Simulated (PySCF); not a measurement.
**Ga2 (triplet): the SCF solver's settings**

The same problem is solved with other solver options, one edit a run.

Computed with PySCF 2.14.0. Level: each script names its method and basis.

2 further runs of the same task are left out: 2 that didn't finish.

**1. Starting geometry**

Ga2 (triplet): 2 atoms, charge 0, spin multiplicity 3.

Bond lengths: Ga1–Ga2 2.410 Å.

**2. Base script**

File input.py:

```python
from pyscf import gto, scf, mp

mol = gto.M(
    atom='Ga 0 0 0; Ga 0 0 2.41',
    basis='ano-rcc-vdzp',
    charge=0,
    spin=2,
    symmetry=True,
    verbose=4,
)
mf = scf.UHF(mol)
mf = mf.sfx2c1e()
mf.kernel()
mp.MP2(mf).kernel()
mf.dip_moment()
print('orbital energies (hartree):', [e[max(0, n-3):n+3].round(4) for e, n in zip(mf.mo_energy, mol.nelec)])
```

Run with:

```sh
$ python input.py
```

Its log is not repeated here.

Base result: E(SCF) = -3884.373535 Eh, 9 cycles, E(MP2) − E(SCF) = -0.63176 Eh, ⟨S²⟩ = 2.007, μ = 0.00 D (of the SCF density).

The bond length is a typed value, not an optimised one. The triplet is typed in the script; nothing here shows that it is the ground state.

**3. Convergence threshold 1e-13 hartree**

Edit 1 changes convergence threshold: default → 1e-13 hartree.

input.py, as its differences from that of step 2:

```diff
@@ -12,2 +12,3 @@
 mf = mf.sfx2c1e()
+mf.conv_tol = 1e-13
 mf.kernel()
```

Run with:

```sh
$ python input.py
```

Output, shortened:

```text
[lines on the frontier levels of each cycle are left out]
PySCF version 2.14.0

[INPUT] verbose = 4
[INPUT] num. atoms = 2
[INPUT] num. electrons = 62
[INPUT] charge = 0
[INPUT] spin (= nelec alpha-beta = 2S) = 2
[INPUT] symmetry True subgroup None
[INPUT] Mole.unit = angstrom
[INPUT] Symbol           X                Y                Z      unit          X                Y                Z       unit  Magmom
[INPUT]  1 Ga     0.000000000000   0.000000000000   0.000000000000 AA    0.000000000000   0.000000000000   0.000000000000 Bohr   0.0
[INPUT]  2 Ga     0.000000000000   0.000000000000   2.410000000000 AA    0.000000000000   0.000000000000   4.554239960202 Bohr   0.0

nuclear repulsion = 211.012157549427
point group symmetry = Dooh
symmetry origin: [0.         0.         2.27711998]
symmetry axis x: [1. 0. 0.]
symmetry axis y: [0. 1. 0.]
symmetry axis z: [0. 0. 1.]
num. orbitals of irrep A1g = 11
num. orbitals of irrep E1gx = 6
num. orbitals of irrep E1gy = 6
num. orbitals of irrep A1u = 11
num. orbitals of irrep E1uy = 6
num. orbitals of irrep E1ux = 6
num. orbitals of irrep E2gx = 2
num. orbitals of irrep E2gy = 2
num. orbitals of irrep E2uy = 2
num. orbitals of irrep E2ux = 2
number of shells = 6
number of NR pGTOs = 252
number of NR cGTOs = 54
basis = ano-rcc-vdzp
ecp = {}

******** <class 'pyscf.x2c.sfx2c1e.sfX2C1eSymAdaptedUHF'> ********
method = sfX2C1eSymAdaptedUHF
initial guess = minao
damping factor = 0
level_shift factor = 0
DIIS = <class 'pyscf.scf.diis.CDIIS'>
diis_start_cycle = 1
diis_space = 8
diis_damp = 0
SCF conv_tol = 1e-13
SCF conv_tol_grad = None
SCF max_cycles = 50
direct_scf = True
direct_scf_tol = 1e-13
number electrons alpha = 32  beta = 30

******** <class 'pyscf.x2c.sfx2c1e.SpinFreeX2CHelper'> ********
approx = 1e
xuncontract = 1
Freeze 0 electrons in irreps []
    62 free electrons in irreps A1g E1gx E1gy A1u E1uy E1ux E2gx E2gy E2uy E2ux
Set gradient conv threshold to 3.16228e-07
init E= -3884.42227004876

cycle= 1 E= -3884.36626983338  delta_E= 0.056  |g|= 0.121  |ddm|= 1.16
cycle= 2 E= -3884.37177874139  delta_E= -0.00551  |g|= 0.0963  |ddm|= 0.16
cycle= 3 E= -3884.37336312134  delta_E= -0.00158  |g|= 0.00982  |ddm|= 0.0396
cycle= 4 E= -3884.3735108037  delta_E= -0.000148  |g|= 0.0028  |ddm|= 0.0463
cycle= 5 E= -3884.37352750197  delta_E= -1.67e-05  |g|= 0.00126  |ddm|= 0.0163
cycle= 6 E= -3884.37353343015  delta_E= -5.93e-06  |g|= 0.000514  |ddm|= 0.00922
cycle= 7 E= -3884.37353457101  delta_E= -1.14e-06  |g|= 9.78e-05  |ddm|= 0.00431
cycle= 8 E= -3884.37353459889  delta_E= -2.79e-08  |g|= 1.69e-05  |ddm|= 0.000402
cycle= 9 E= -3884.37353459958  delta_E= -6.86e-10  |g|= 2.56e-06  |ddm|= 6.8e-05
cycle= 10 E= -3884.37353459959  delta_E= -1.18e-11  |g|= 3.93e-07  |ddm|= 7.76e-06
cycle= 11 E= -3884.37353459958  delta_E= 6.82e-12  |g|= 5.38e-08  |ddm|= 9.06e-07
cycle= 12 E= -3884.37353459958  delta_E= -2.27e-12  |g|= 1.65e-08  |ddm|= 5.08e-08
cycle= 13 E= -3884.37353459959  delta_E= -4.55e-12  |g|= 7.77e-09  |ddm|= 1.27e-08
cycle= 14 E= -3884.37353459958  delta_E= 5.91e-12  |g|= 5.61e-09  |ddm|= 1.88e-08
cycle= 15 E= -3884.37353459959  delta_E= -4.09e-12  |g|= 4.1e-09  |ddm|= 3.7e-09
cycle= 16 E= -3884.37353459959  delta_E= -4.55e-13  |g|= 3.7e-09  |ddm|= 6.33e-09
cycle= 17 E= -3884.37353459958  delta_E= 2.27e-12  |g|= 2.81e-09  |ddm|= 1.62e-09
cycle= 18 E= -3884.37353459958  delta_E=    0  |g|= 2.19e-09  |ddm|= 3.2e-09
Extra cycle  E= -3884.37353459958  delta_E= 3.64e-12  |g|= 1.12e-09  |ddm|= 5.41e-09
converged SCF energy = -3884.37353459958  <S^2> = 2.0068038  2S+1 = 3.0045324

******** <class 'pyscf.mp.ump2.UMP2'> ********
nocc = (np.int64(32), np.int64(30)), nmo = (54, 54)
E(UMP2) = -3885.00529040933  E_corr = -0.631755809749145
E(SCS-UMP2) = -3884.9391567729  E_corr = -0.565622173323919
E_corr(same-spin) = -0.22209784427891
E_corr(oppo-spin) = -0.409657965470235
Dipole moment(X, Y, Z, Debye):  0.00000, -0.00000,  0.00000
orbital energies (hartree): [array([-0.3831, -0.2319, -0.2319, -0.0116,  0.0503,  0.0503]), array([-1.1727, -0.5028, -0.3385,  0.0045,  0.028 ,  0.028 ])]
```

Wall time 11 s (1 thread, shared host).

This run: E(SCF) = -3884.373535 Eh (no change), 18 cycles, E(MP2) − E(SCF) = -0.63176 Eh, ⟨S²⟩ = 2.007, μ = 0.00 D (of the SCF density).

**4. Initial guess random**

Edit 2 changes initial guess: minao → random.

input.py, as its differences from that of step 2:

```diff
@@ -12,2 +12,3 @@
 mf = mf.sfx2c1e()
+mf.init_guess = 'random'
 mf.kernel()
```

Run with:

```sh
$ python input.py
```

Output, shortened:

```text
[lines on the frontier levels of each cycle are left out]
[... 37 set-up lines left out, the same as in an earlier log ...]
initial guess = random
[... 6 set-up lines left out, the same as in an earlier log ...]
SCF conv_tol = 1e-09
[... 11 set-up lines left out, the same as in an earlier log ...]
Set gradient conv threshold to 3.16228e-05
init E= -3884.42227004876

cycle= 1 E= -3884.36626983338  delta_E= 0.056  |g|= 0.121  |ddm|= 1.16
cycle= 2 E= -3884.37177874139  delta_E= -0.00551  |g|= 0.0963  |ddm|= 0.16
cycle= 3 E= -3884.37336312134  delta_E= -0.00158  |g|= 0.00982  |ddm|= 0.0396
cycle= 4 E= -3884.3735108037  delta_E= -0.000148  |g|= 0.0028  |ddm|= 0.0463
cycle= 5 E= -3884.37352750197  delta_E= -1.67e-05  |g|= 0.00126  |ddm|= 0.0163
cycle= 6 E= -3884.37353343015  delta_E= -5.93e-06  |g|= 0.000514  |ddm|= 0.00922
cycle= 7 E= -3884.37353457101  delta_E= -1.14e-06  |g|= 9.78e-05  |ddm|= 0.00431
cycle= 8 E= -3884.37353459889  delta_E= -2.79e-08  |g|= 1.69e-05  |ddm|= 0.000402
cycle= 9 E= -3884.37353459958  delta_E= -6.86e-10  |g|= 2.56e-06  |ddm|= 6.8e-05
Extra cycle  E= -3884.37353459958  delta_E=    0  |g|= 1.08e-06  |ddm|= 4.45e-06
converged SCF energy = -3884.37353459958  <S^2> = 2.0068037  2S+1 = 3.0045324

******** <class 'pyscf.mp.ump2.UMP2'> ********
nocc = (np.int64(32), np.int64(30)), nmo = (54, 54)
E(UMP2) = -3885.00529048175  E_corr = -0.631755882170504
E(SCS-UMP2) = -3884.93915684572  E_corr = -0.565622246141291
E_corr(same-spin) = -0.222097860534593
E_corr(oppo-spin) = -0.409658021635911
Dipole moment(X, Y, Z, Debye):  0.00000, -0.00000,  0.00000
orbital energies (hartree): [array([-0.3831, -0.2319, -0.2319, -0.0116,  0.0503,  0.0503]), array([-1.1727, -0.5028, -0.3385,  0.0045,  0.028 ,  0.028 ])]
```

Run time: 10 s. Hardware: 1 thread, shared host.

This run: E(SCF) = -3884.373535 Eh (no change), 9 cycles, E(MP2) − E(SCF) = -0.63176 Eh, ⟨S²⟩ = 2.007, μ = 0.00 D (of the SCF density).

**5. DIIS space 4**

Edit 3 changes DIIS space: default → 4.

input.py, as its differences from that of step 2:

```diff
@@ -12,2 +12,3 @@
 mf = mf.sfx2c1e()
+mf.diis_space = 4
 mf.kernel()
```

Run with:

```sh
$ python input.py
```

Output, shortened:

```text
[lines on the frontier levels of each cycle are left out]
[... 42 set-up lines left out, the same as in an earlier log ...]
diis_space = 4
[... 14 set-up lines left out, the same as in an earlier log ...]
init E= -3884.42227004876

cycle= 1 E= -3884.36626983338  delta_E= 0.056  |g|= 0.121  |ddm|= 1.16
cycle= 2 E= -3884.37177874139  delta_E= -0.00551  |g|= 0.0963  |ddm|= 0.16
cycle= 3 E= -3884.37336312134  delta_E= -0.00158  |g|= 0.00982  |ddm|= 0.0396
cycle= 4 E= -3884.3735108037  delta_E= -0.000148  |g|= 0.0028  |ddm|= 0.0463
cycle= 5 E= -3884.37352750197  delta_E= -1.67e-05  |g|= 0.00126  |ddm|= 0.0163
cycle= 6 E= -3884.37353329537  delta_E= -5.79e-06  |g|= 0.000537  |ddm|= 0.00885
cycle= 7 E= -3884.37353456151  delta_E= -1.27e-06  |g|= 0.00011  |ddm|= 0.00457
cycle= 8 E= -3884.37353459796  delta_E= -3.65e-08  |g|= 2.49e-05  |ddm|= 0.000442
cycle= 9 E= -3884.37353459953  delta_E= -1.57e-09  |g|= 5.2e-06  |ddm|= 9.72e-05
cycle= 10 E= -3884.37353459958  delta_E= -4.73e-11  |g|= 2.48e-06  |ddm|= 1.74e-05
Extra cycle  E= -3884.37353459958  delta_E= -1.82e-12  |g|= 1.86e-06  |ddm|= 2.09e-06
converged SCF energy = -3884.37353459958  <S^2> = 2.0068037  2S+1 = 3.0045324

******** <class 'pyscf.mp.ump2.UMP2'> ********
nocc = (np.int64(32), np.int64(30)), nmo = (54, 54)
E(UMP2) = -3885.00529055874  E_corr = -0.631755959161748
E(SCS-UMP2) = -3884.93915691003  E_corr = -0.565622310447786
E_corr(same-spin) = -0.222097892938051
E_corr(oppo-spin) = -0.409658066223696
Dipole moment(X, Y, Z, Debye):  0.00000, -0.00000,  0.00000
orbital energies (hartree): [array([-0.3831, -0.2319, -0.2319, -0.0116,  0.0503,  0.0503]), array([-1.1727, -0.5028, -0.3385,  0.0045,  0.028 ,  0.028 ])]
```

Wall time 10 s (1 thread, shared host).

Result: E(SCF) = -3884.373535 Eh (no change), 10 cycles, E(MP2) − E(SCF) = -0.63176 Eh, ⟨S²⟩ = 2.007, μ = 0.00 D (of the SCF density).

**6. Damping 0.2**

Edit 4 changes damping: none → 0.2.

input.py, as its differences from that of step 2:

```diff
@@ -12,2 +12,4 @@
 mf = mf.sfx2c1e()
+mf.damp = 0.2
+mf.diis_start_cycle = 8
 mf.kernel()
```

Run with:

```sh
$ python input.py
```

Output, shortened:

```text
[lines on the frontier levels of each cycle are left out]
[... 38 set-up lines left out, the same as in an earlier log ...]
damping factor = 0.2
[... 2 set-up lines left out, the same as in an earlier log ...]
diis_start_cycle = 8
[... 15 set-up lines left out, the same as in an earlier log ...]
init E= -3884.42227004876

cycle= 1 E= -3884.36626983338  delta_E= 0.056  |g|= 0.121  |ddm|= 1.16
cycle= 2 E= -3884.3723351434  delta_E= -0.00607  |g|= 0.0605  |ddm|= 0.13
cycle= 3 E= -3884.37326939402  delta_E= -0.000934  |g|= 0.0254  |ddm|= 0.0598
cycle= 4 E= -3884.37346226291  delta_E= -0.000193  |g|= 0.012  |ddm|= 0.0314
cycle= 5 E= -3884.37350964055  delta_E= -4.74e-05  |g|= 0.00556  |ddm|= 0.0176
cycle= 6 E= -3884.37352399172  delta_E= -1.44e-05  |g|= 0.00275  |ddm|= 0.01
cycle= 7 E= -3884.37352944631  delta_E= -5.45e-06  |g|= 0.00148  |ddm|= 0.00617
cycle= 8 E= -3884.37353231262  delta_E= -2.87e-06  |g|= 0.00107  |ddm|= 0.00485
cycle= 9 E= -3884.373533545  delta_E= -1.23e-06  |g|= 0.00081  |ddm|= 0.00284
cycle= 10 E= -3884.37353396284  delta_E= -4.18e-07  |g|= 0.000375  |ddm|= 0.00105
cycle= 11 E= -3884.37353459446  delta_E= -6.32e-07  |g|= 4.55e-05  |ddm|= 0.00387
cycle= 12 E= -3884.37353459952  delta_E= -5.06e-09  |g|= 5.19e-06  |ddm|= 0.000168
cycle= 13 E= -3884.37353459959  delta_E= -6.55e-11  |g|= 4.41e-07  |ddm|= 2.55e-05
Extra cycle  E= -3884.37353459959  delta_E= -9.09e-13  |g|= 1.76e-07  |ddm|= 6.86e-07
converged SCF energy = -3884.37353459959  <S^2> = 2.0068037  2S+1 = 3.0045324

******** <class 'pyscf.mp.ump2.UMP2'> ********
nocc = (np.int64(32), np.int64(30)), nmo = (54, 54)
E(UMP2) = -3885.00529041491  E_corr = -0.631755815319452
E(SCS-UMP2) = -3884.93915677891  E_corr = -0.565622179323786
E_corr(same-spin) = -0.222097845068718
E_corr(oppo-spin) = -0.409657970250733
Dipole moment(X, Y, Z, Debye):  0.00000, -0.00000,  0.00000
orbital energies (hartree): [array([-0.3831, -0.2319, -0.2319, -0.0116,  0.0503,  0.0503]), array([-1.1727, -0.5028, -0.3385,  0.0045,  0.028 ,  0.028 ])]
```

It took 11 s on 1 thread, shared host.

Outcome: E(SCF) = -3884.373535 Eh (no change), 13 cycles, E(MP2) − E(SCF) = -0.63176 Eh, ⟨S²⟩ = 2.007, μ = 0.00 D (of the SCF density).

The script also starts DIIS later, which adds to the count of cycles.

**7. Convergence threshold 1e-07 hartree**

Edit 5 changes convergence threshold: default → 1e-07 hartree.

input.py, as its differences from that of step 2:

```diff
@@ -12,2 +12,3 @@
 mf = mf.sfx2c1e()
+mf.conv_tol = 1e-07
 mf.kernel()
```

Run with:

```sh
$ python input.py
```

Output, shortened:

```text
[lines on the frontier levels of each cycle are left out]
[... 44 set-up lines left out, the same as in an earlier log ...]
SCF conv_tol = 1e-07
[... 11 set-up lines left out, the same as in an earlier log ...]
Set gradient conv threshold to 0.000316228
init E= -3884.42227004876

cycle= 1 E= -3884.36626983338  delta_E= 0.056  |g|= 0.121  |ddm|= 1.16
cycle= 2 E= -3884.37177874139  delta_E= -0.00551  |g|= 0.0963  |ddm|= 0.16
cycle= 3 E= -3884.37336312134  delta_E= -0.00158  |g|= 0.00982  |ddm|= 0.0396
cycle= 4 E= -3884.3735108037  delta_E= -0.000148  |g|= 0.0028  |ddm|= 0.0463
cycle= 5 E= -3884.37352750197  delta_E= -1.67e-05  |g|= 0.00126  |ddm|= 0.0163
cycle= 6 E= -3884.37353343015  delta_E= -5.93e-06  |g|= 0.000514  |ddm|= 0.00922
cycle= 7 E= -3884.37353457101  delta_E= -1.14e-06  |g|= 9.78e-05  |ddm|= 0.00431
cycle= 8 E= -3884.37353459889  delta_E= -2.79e-08  |g|= 1.69e-05  |ddm|= 0.000402
Extra cycle  E= -3884.37353459941  delta_E= -5.21e-10  |g|= 8.25e-06  |ddm|= 4.01e-05
converged SCF energy = -3884.37353459941  <S^2> = 2.0068023  2S+1 = 3.0045314

******** <class 'pyscf.mp.ump2.UMP2'> ********
nocc = (np.int64(32), np.int64(30)), nmo = (54, 54)
E(UMP2) = -3885.00529096206  E_corr = -0.631756362646273
E(SCS-UMP2) = -3884.93915742334  E_corr = -0.565622823924426
E_corr(same-spin) = -0.222097859135887
E_corr(oppo-spin) = -0.409658503510386
Dipole moment(X, Y, Z, Debye):  0.00000, -0.00000,  0.00000
orbital energies (hartree): [array([-0.3831, -0.2319, -0.2319, -0.0116,  0.0503,  0.0503]), array([-1.1727, -0.5028, -0.3385,  0.0045,  0.028 ,  0.028 ])]
```

It took 11 s on 1 thread, shared host.

Result: E(SCF) = -3884.373535 Eh (no change), 8 cycles, E(MP2) − E(SCF) = -0.63176 Eh, ⟨S²⟩ = 2.007, μ = 0.00 D (of the SCF density).

**8. Comparison**

```tsv
run	E(SCF) (hartree)	from base (eV)	cycles	gap, α spin (eV)	after the SCF
base	-3884.373535	0	9	5.99	MP2 correlation -17.191 eV
convergence threshold 1e-13 hartree	-3884.373535	0.0000	18	5.99	MP2 correlation -17.191 eV
initial guess random	-3884.373535	0.0000	9	5.99	MP2 correlation -17.191 eV
DIIS space 4	-3884.373535	0.0000	10	5.99	MP2 correlation -17.191 eV
damping 0.2	-3884.373535	0.0000	13	5.99	MP2 correlation -17.191 eV
convergence threshold 1e-07 hartree	-3884.373535	0.0000	8	5.99	MP2 correlation -17.191 eV
```

Wall time on 1 thread, shared host, start-up included: base 11 s; convergence threshold 1e-13 hartree 11 s; initial guess random 10 s; DIIS space 4 10 s; damping 0.2 11 s; convergence threshold 1e-07 hartree 11 s.

Distance from each run's final energy (log10 hartree) by cycle:

```tsv
run	cycle 1	cycle 2	cycle 3	cycle 5	cycle 8	cycle 12
base	-2.1	-2.8	-3.8	-5.1	-9.2	done
convergence threshold 1e-13 hartree	-2.1	-2.8	-3.8	-5.1	-9.2	< -11
initial guess random	-2.1	-2.8	-3.8	-5.1	-9.2	done
DIIS space 4	-2.1	-2.8	-3.8	-5.1	-8.8	done
damping 0.2	-2.1	-2.9	-3.6	-4.6	-5.6	-10.2
convergence threshold 1e-07 hartree	-2.1	-2.8	-3.8	-5.1	-9.3	done
```

No change of the SCF energy comes from convergence threshold 1e-13 hartree or initial guess random or DIIS space 4 or damping 0.2 or convergence threshold 1e-07 hartree. PySCF falls back to minao for a guess that it doesn't know or can't read, so that run repeats the base. The base needs 9 cycles and the run with damping 0.2 needs 13.
